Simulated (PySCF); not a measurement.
# Ra(NO2)2: forces at shaken geometries

Aim: move all atoms of relaxed Ra(NO2)2 at random and read energies and forces. The structure is generated, not taken from experiment.

Computed with PySCF 2.14.0. Level: B3LYP, Ra CRENBL with ECP78, O def2-SVP, N def2-SVP; scalar-relativistic core potentials, no spin–orbit coupling.

### 1 The starting structure

7 atoms, charge 0, spin multiplicity 1.

Bond lengths: Ra1–O2 2.745 Å, Ra1–O3 2.745 Å, Ra1–N4 3.210 Å, Ra1–O5 2.745 Å, Ra1–O6 2.745 Å, Ra1–N7 3.210 Å, O2–N4 1.261 Å, O3–N4 1.261 Å, O5–N7 1.261 Å, O6–N7 1.261 Å. Angles: O2–Ra1–O3 45.6°, O2–Ra1–N4 22.8°, O2–Ra1–O5 148.2°, O2–Ra1–O6 148.2°, O2–Ra1–N7 157.2°, O3–Ra1–N4 22.8°, O3–Ra1–O5 148.2°, O3–Ra1–O6 148.2°, O3–Ra1–N7 157.2°, N4–Ra1–O5 157.2°, N4–Ra1–O6 157.2°, N4–Ra1–N7 180.0°, O5–Ra1–O6 45.6°, O5–Ra1–N7 22.8°, O6–Ra1–N7 22.8°, Ra1–O2–N4 99.8°, Ra1–O3–N4 99.8°, Ra1–N4–O2 57.4° and more.

Geometry (Å):

```xyz
7
charge 0, multiplicity 1
Ra    0.0000    0.0000    0.0000
O     0.7515    0.7515    2.5306
O    -0.7515   -0.7515    2.5306
N     0.0000    0.0000    3.2096
O     0.7515   -0.7515   -2.5306
O    -0.7515    0.7515   -2.5306
N     0.0000    0.0000   -3.2096
```

Formal oxidation states: Ra +2. An earlier session relaxed this geometry at B3LYP, Ra CRENBL with ECP78, O def2-SVP, N def2-SVP (singlet, point group D2d).

Its energy there is -434.132054 Eh.

### 2 Atoms moved at random, σ = 0.1 Å

File run.py (the lines that set the calculation):

```python
mol = gto.M(atom='''
Ra    -0.02101     0.01041    -0.00304
O      0.73512     0.73266     2.49191
O     -0.84945    -0.79418     2.77679
N      0.04901     0.11874     3.13976
O      0.72897    -0.92301    -2.64397
O     -0.80015     0.84673    -2.61878
N      0.15751     0.00865    -3.14266''',
    basis={'Ra': 'CRENBL', 'O': 'def2-SVP', 'N': 'def2-SVP'},
    ecp={'Ra': 'CRENBL'},
    charge=0, spin=0)
mf = dft.RKS(mol, xc='B3LYP')
mf.grids.atom_grid = (50, 194)
mf = mf.density_fit()  # fitting sets: Ra AutoAux, O def2-universal-JKFIT, N def2-universal-JKFIT
mf.conv_tol = 1e-08; mf.max_cycle = 55
mf.kernel(dm0)  # dm0: the density of the relaxed state
```

On the command line:

```sh
OMP_NUM_THREADS=2 python run.py
```

Standard output:

```text
init E= -433.994372364693
  HOMO = -0.221719271737889  LUMO = -0.121075972803994  gap/eV = 2.73864
cycle= 1 E= -433.956471633257  delta_E= 0.0379  |g|= 0.683  |ddm|= 1.82
  HOMO = -0.136128022256351  LUMO = -0.0914000495879002  gap/eV = 1.21711
cycle= 2 E= -433.331107000613  delta_E= 0.625  |g|= 1.87  |ddm|= 7.91
  HOMO = -0.187972471301324  LUMO = -0.0871567468315746  gap/eV = 2.74334
cycle= 3 E= -434.03378911029  delta_E= -0.703  |g|= 0.321  |ddm|= 6.98
  HOMO = -0.193734496508135  LUMO = -0.0864620768118662  gap/eV = 2.91903
cycle= 4 E= -434.051802361845  delta_E= -0.018  |g|= 0.0981  |ddm|= 0.449
  HOMO = -0.191619460594431  LUMO = -0.0866335238500184  gap/eV = 2.85681
cycle= 5 E= -434.053243724258  delta_E= -0.00144  |g|= 0.047  |ddm|= 0.157
  HOMO = -0.191893826345705  LUMO = -0.0866118925482375  gap/eV = 2.86487
cycle= 6 E= -434.053591003591  delta_E= -0.000347  |g|= 0.0203  |ddm|= 0.0682
  HOMO = -0.192259334634038  LUMO = -0.0865321484677644  gap/eV = 2.87698
cycle= 7 E= -434.053663203679  delta_E= -7.22e-05  |g|= 0.00861  |ddm|= 0.0338
  HOMO = -0.192249564525962  LUMO = -0.0864936633711793  gap/eV = 2.87776
cycle= 8 E= -434.053678034413  delta_E= -1.48e-05  |g|= 0.00237  |ddm|= 0.0177
  HOMO = -0.192136580829732  LUMO = -0.0864903828565957  gap/eV = 2.87478
cycle= 9 E= -434.05367957078  delta_E= -1.54e-06  |g|= 0.00109  |ddm|= 0.00748
  HOMO = -0.192211674965598  LUMO = -0.0864968559557404  gap/eV = 2.87665
cycle= 10 E= -434.053679963929  delta_E= -3.93e-07  |g|= 0.000169  |ddm|= 0.00346
  HOMO = -0.192197519823015  LUMO = -0.0865005687616467  gap/eV = 2.87616
cycle= 11 E= -434.05367997398  delta_E= -1.01e-08  |g|= 4.82e-05  |ddm|= 0.000918
  HOMO = -0.192200916709584  LUMO = -0.0865002175259661  gap/eV = 2.87626
cycle= 12 E= -434.053679974598  delta_E= -6.18e-10  |g|= 1.5e-05  |ddm|= 0.000242
  HOMO = -0.192197373181251  LUMO = -0.0865002104989294  gap/eV = 2.87617
Extra cycle  E= -434.053679974475  delta_E= 1.23e-10  |g|= 2.9e-05  |ddm|= 0.000186
converged SCF energy = -434.053679974475
```

It took 8.3 s on 2 threads of Arm Neoverse N1, shared host.

Result: E = -434.053680 Eh (+2.133 eV from the relaxed state), HOMO -5.23 eV, LUMO -2.35 eV, Mulliken charge on Ra1 +1.11 e, largest force component 10.446 eV/Å. 

```tsv
atom	Fx	Fy	Fz (eV/Å)
Ra1	-0.575	-0.354	-0.500
O2	5.546	4.732	-7.980
O3	2.261	2.110	-2.546
N4	-7.415	-6.423	10.446
O5	-0.566	-0.800	3.418
O6	2.724	-3.417	1.517
N7	-1.976	4.152	-4.355
```

### 3 Atoms moved at random, σ = 0.1 Å

File run.py (the lines that set the calculation):

```python
mol = gto.M(atom='''
Ra    -0.01075     0.07232    -0.09529
O      0.58151     0.66575     2.57915
O     -0.55740    -0.64148     2.57228
N      0.07302    -0.05304     3.36558
O      0.64690    -0.66688    -2.57508
O     -0.74537     0.58617    -2.55979
N      0.01209     0.03717    -3.28686''',
    basis={'Ra': 'CRENBL', 'O': 'def2-SVP', 'N': 'def2-SVP'},
    ecp={'Ra': 'CRENBL'},
    charge=0, spin=0)
mf = dft.RKS(mol, xc='B3LYP')
mf.grids.atom_grid = (50, 194)
mf = mf.density_fit()  # fitting sets: Ra AutoAux, O def2-universal-JKFIT, N def2-universal-JKFIT
mf.conv_tol = 1e-08; mf.max_cycle = 55
mf.kernel(dm0)  # dm0: the density of the relaxed state
```

On the command line:

```sh
OMP_NUM_THREADS=2 python run.py
```

Standard output:

```text
init E= -434.341096939256
  HOMO = -0.232581803754712  LUMO = -0.101005079549648  gap/eV = 3.58039
cycle= 1 E= -433.969504294344  delta_E= 0.372  |g|= 0.378  |ddm|= 2.04
  HOMO = -0.114368963637059  LUMO = -0.0742236421034193  gap/eV = 1.09241
cycle= 2 E= -433.914756013101  delta_E= 0.0547  |g|= 0.676  |ddm|= 0.856
  HOMO = -0.174740994009085  LUMO = -0.0804717561226731  gap/eV = 2.56520
cycle= 3 E= -433.995204617579  delta_E= -0.0804  |g|= 0.0591  |ddm|= 0.534
  HOMO = -0.178361479834809  LUMO = -0.0811370574260408  gap/eV = 2.64561
cycle= 4 E= -433.995454516213  delta_E= -0.00025  |g|= 0.048  |ddm|= 0.109
  HOMO = -0.178158746946625  LUMO = -0.0813821817630291  gap/eV = 2.63342
cycle= 5 E= -433.995892703777  delta_E= -0.000438  |g|= 0.00597  |ddm|= 0.0514
  HOMO = -0.177383888292855  LUMO = -0.0814123038162222  gap/eV = 2.61152
cycle= 6 E= -433.995899968844  delta_E= -7.27e-06  |g|= 0.00284  |ddm|= 0.0121
  HOMO = -0.177568780254635  LUMO = -0.0813684218665358  gap/eV = 2.61775
cycle= 7 E= -433.995901705318  delta_E= -1.74e-06  |g|= 0.000911  |ddm|= 0.00759
  HOMO = -0.17766267917256  LUMO = -0.0813626912198302  gap/eV = 2.62046
cycle= 8 E= -433.995901879766  delta_E= -1.74e-07  |g|= 0.000307  |ddm|= 0.00146
  HOMO = -0.177635107210442  LUMO = -0.08136768438996  gap/eV = 2.61957
cycle= 9 E= -433.995901908339  delta_E= -2.86e-08  |g|= 0.00017  |ddm|= 0.000773
  HOMO = -0.177632520670826  LUMO = -0.0813678123201171  gap/eV = 2.61950
cycle= 10 E= -433.995901914485  delta_E= -6.15e-09  |g|= 8.09e-05  |ddm|= 0.000276
  HOMO = -0.177638111477904  LUMO = -0.0813668266841461  gap/eV = 2.61968
Extra cycle  E= -433.995901909647  delta_E= 4.84e-09  |g|= 0.000187  |ddm|= 0.000288
converged SCF energy = -433.995901909647
```

It took 7.9 s on 2 threads of Arm Neoverse N1, shared host.

Read off: E = -433.995902 Eh (+3.705 eV from the relaxed state), HOMO -4.83 eV, LUMO -2.21 eV, Mulliken charge on Ra1 +1.24 e, largest force component 12.273 eV/Å. 

```tsv
atom	Fx	Fy	Fz (eV/Å)
Ra1	0.095	-0.020	1.472
O2	10.344	11.964	-0.835
O3	-10.835	-12.273	-1.512
N4	0.473	0.318	1.434
O5	6.824	-6.444	1.283
O6	-7.307	6.228	1.373
N7	0.407	0.227	-3.216
```

### 4 Atoms moved at random, σ = 0.15 Å

File run.py (the lines that set the calculation):

```python
mol = gto.M(atom='''
Ra     0.04588    -0.10820     0.03173
O      0.64077     0.69113     2.45923
O     -0.61336    -0.82201     2.54492
N     -0.04932     0.05946     3.09886
O      0.75142    -0.79798    -2.38128
O     -0.82659     0.87231    -2.62809
N      0.05120     0.10529    -3.12537''',
    basis={'Ra': 'CRENBL', 'O': 'def2-SVP', 'N': 'def2-SVP'},
    ecp={'Ra': 'CRENBL'},
    charge=0, spin=0)
mf = dft.RKS(mol, xc='B3LYP')
mf.grids.atom_grid = (50, 194)
mf = mf.density_fit()  # fitting sets: Ra AutoAux, O def2-universal-JKFIT, N def2-universal-JKFIT
mf.conv_tol = 1e-08; mf.max_cycle = 55
mf.kernel(dm0)  # dm0: the density of the relaxed state
```

On the command line:

```sh
OMP_NUM_THREADS=2 python run.py
```

Standard output:

```text
init E= -434.143608202521
  HOMO = -0.211797789244837  LUMO = -0.106887380741986  gap/eV = 2.85476
cycle= 1 E= -434.055040892907  delta_E= 0.0886  |g|= 0.333  |ddm|= 1.16
  HOMO = -0.188461449404684  LUMO = -0.0780269037407066  gap/eV = 3.00508
cycle= 2 E= -433.955956536803  delta_E= 0.0991  |g|= 0.787  |ddm|= 1.28
  HOMO = -0.202862465477434  LUMO = -0.0773843955122651  gap/eV = 3.41443
cycle= 3 E= -434.076313091226  delta_E= -0.12  |g|= 0.107  |ddm|= 0.922
  HOMO = -0.203500878704887  LUMO = -0.077114479363035  gap/eV = 3.43915
cycle= 4 E= -434.077819895921  delta_E= -0.00151  |g|= 0.0664  |ddm|= 0.174
  HOMO = -0.204084091405523  LUMO = -0.0774284798022409  gap/eV = 3.44647
cycle= 5 E= -434.078681107928  delta_E= -0.000861  |g|= 0.0146  |ddm|= 0.0817
  HOMO = -0.20413092760494  LUMO = -0.0775270936189141  gap/eV = 3.44507
cycle= 6 E= -434.078717276156  delta_E= -3.62e-05  |g|= 0.00868  |ddm|= 0.0332
  HOMO = -0.204079626301507  LUMO = -0.0775107698970317  gap/eV = 3.44411
cycle= 7 E= -434.078731086415  delta_E= -1.38e-05  |g|= 0.00371  |ddm|= 0.0128
  HOMO = -0.204055880797583  LUMO = -0.0774941841769453  gap/eV = 3.44392
cycle= 8 E= -434.078734221312  delta_E= -3.13e-06  |g|= 0.000498  |ddm|= 0.0109
  HOMO = -0.204076889297745  LUMO = -0.0774922423477864  gap/eV = 3.44454
cycle= 9 E= -434.078734333237  delta_E= -1.12e-07  |g|= 0.000186  |ddm|= 0.00201
  HOMO = -0.204065308323209  LUMO = -0.0774949882234338  gap/eV = 3.44415
cycle= 10 E= -434.078734342773  delta_E= -9.54e-09  |g|= 7.57e-05  |ddm|= 0.000514
  HOMO = -0.204075666047068  LUMO = -0.0774940816781378  gap/eV = 3.44446
Extra cycle  E= -434.078734341061  delta_E= 1.71e-09  |g|= 0.000128  |ddm|= 0.000239
converged SCF energy = -434.078734341061
```

Wall time 8 s (2 threads of Arm Neoverse N1, shared host).

Result: E = -434.078734 Eh (+1.451 eV from the relaxed state), HOMO -5.55 eV, LUMO -2.11 eV, Mulliken charge on Ra1 +1.17 e, largest force component 9.831 eV/Å. 

```tsv
atom	Fx	Fy	Fz (eV/Å)
Ra1	-0.517	0.172	-0.729
O2	7.980	7.420	-5.996
O3	-3.726	-5.715	-2.882
N4	-4.052	-1.594	9.831
O5	-2.272	2.528	-0.960
O6	2.036	-2.202	0.923
N7	0.550	-0.610	-0.188
```

### 5 The displacements side by side

| σ (Å) | energy rise (eV) | harmonic estimate −½ F·u (eV) | largest force component (eV/Å) |
| --- | --- | --- | --- |
| 0.1 | 2.133 | 2.025 | 10.45 |
| 0.1 | 3.705 | 4.204 | 12.27 |
| 0.15 | 1.451 | 1.463 | 9.83 |

Every displacement raises the energy. These are double-zeta-type bases without diffuse functions. Spin–orbit coupling is left out.
